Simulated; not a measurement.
# Mo5SiB2 (I4/mcm): from the first guess to the electronic structure

What volume does Mo5SiB2 (I4/mcm) take, and is it a metal or an insulator at this level? The pressure is brought towards zero step by step, and the electronic structure follows.

Computed with an electronic-structure code (DFT PBE, scalar-relativistic, plane waves, PAW, unless a step's input says otherwise).

## Step 1: Starting point

The structure is tetragonal, space group I4/mcm (No. 140). Conventional cell: a = 6.010 Å, b = 6.010 Å, c = 11.049 Å, α = 90.00°, β = 90.00°, γ = 90.00°. Around Si (site symmetry 422) lie 10 Mo at 2.56 to 2.76 Å. Around B (site symmetry m2m) lie 1 B at 2.12 Å and 8 Mo at 2.34 to 2.38 Å. Mo (site symmetry m) is surrounded by 3 B at 2.34 to 2.35 Å and 2 Si at 2.56 Å. Mo (site symmetry 4/m) is surrounded by 4 B at 2.38 Å and 8 Mo at 2.72 Å and 2 Si at 2.76 Å.

Coordinates:

```
CELL_PARAMETERS angstrom
-3.00500 3.00500 5.52450
3.00500 -3.00500 5.52450
3.00500 3.00500 -5.52450
ATOMIC_POSITIONS crystal
Si 0.25000 0.25000 0.00000
Si 0.75000 0.75000 0.00000
B 0.87500 0.37500 0.25000
B 0.37500 0.12500 0.50000
B 0.12500 0.62500 0.75000
B 0.62500 0.87500 0.50000
Mo 0.80410 0.30410 0.83060
Mo 0.30410 0.47350 0.50000
Mo 0.47350 0.97350 0.16940
Mo 0.97350 0.80410 0.50000
Mo 0.69590 0.52650 0.50000
Mo 0.19590 0.69590 0.16940
Mo 0.02650 0.19590 0.50000
Mo 0.52650 0.02650 0.83060
Mo 0.00000 0.00000 0.00000
Mo 0.50000 0.50000 0.00000
```

## Step 2: Relaxing cell and atoms

The input, input.yaml:

```yaml
crystal:
  lattice:
    - [-3.005, 3.005, 5.5245]
    - [3.005, -3.005, 5.5245]
    - [3.005, 3.005, -5.5245]
  atoms:
    - { symbol: Si, position: [0.25, 0.25, 0.0] }
    - { symbol: Si, position: [0.75, 0.75, 0.0] }
    - { symbol: B, position: [0.875, 0.375, 0.25] }
    - { symbol: B, position: [0.375, 0.125, 0.5] }
    - { symbol: B, position: [0.125, 0.625, 0.75] }
    - { symbol: B, position: [0.625, 0.875, 0.5] }
    - { symbol: Mo, position: [0.8041, 0.3041, 0.8306] }
    - { symbol: Mo, position: [0.3041, 0.4735, 0.5] }
    - { symbol: Mo, position: [0.4735, 0.9735, 0.1694] }
    - { symbol: Mo, position: [0.9735, 0.8041, 0.5] }
    - { symbol: Mo, position: [0.6959, 0.5265, 0.5] }
    - { symbol: Mo, position: [0.1959, 0.6959, 0.1694] }
    - { symbol: Mo, position: [0.0265, 0.1959, 0.5] }
    - { symbol: Mo, position: [0.5265, 0.0265, 0.8306] }
    - { symbol: Mo, position: [0.0, 0.0, 0.0] }
    - { symbol: Mo, position: [0.5, 0.5, 0.0] }
basis:
  ecutwfc: 420
  ecutrho_ratio: 4
kpoints:
  mp_grid: { grid: [8, 8, 8] }
hamiltonian:
  xc: pbe
scf:
  occupations: { method: gaussian, width: 0.05 }
output:
  forces: true
  stress: true
  eigenvalues: true
relax:
  f_tol: 0.01
  max_steps: 60
  cell: { stress_tol: 0.04 }
```

The run is started by

```
$ dft run input.yaml --threads 2 --pin off --max-ram 5120MiB --backend cpu --events-out ev --progress --plain --runs-dir out
```

Further steps of the session: A single point with the electronic structure.

Q: Predict the outcome of this session. Wanted: space group; conventional cell; volume; pressure; gap; states at the Fermi level.

As calculated:

```
                 quantity                                                                       value
              space group                                                            I4/mcm (No. 140)
        conventional cell  a = 6.043 Å, b = 6.043 Å, c = 11.131 Å, α = 90.00°, β = 90.00°, γ = 90.00°
                   volume                                                              12.701 Å³/atom
                 pressure                                                                    0.00 GPa
                      gap                                                                none (metal)
states at the Fermi level                                                         9.1 per eV per cell
```

Over the one relaxation shown the cell moved from 12.47 to 12.70 Å³/atom, a change of +1.8 %, where the pressure is zero within 0.01 GPa. Bands cross the Fermi level, so it is a metal at this level; the largest share of the states at the Fermi level is Mo 4d (92 % of the projected weight).

Wall time of the runs with 16 atoms in the input: PBE single point, 80 s; PBE cell relaxation, 1.7 min. They ran on 2 threads of AMD EPYC 9R45 (Zen 5). Each time covers all that its run computed. The hosts were shared, so the times are rough. The program was a development build.
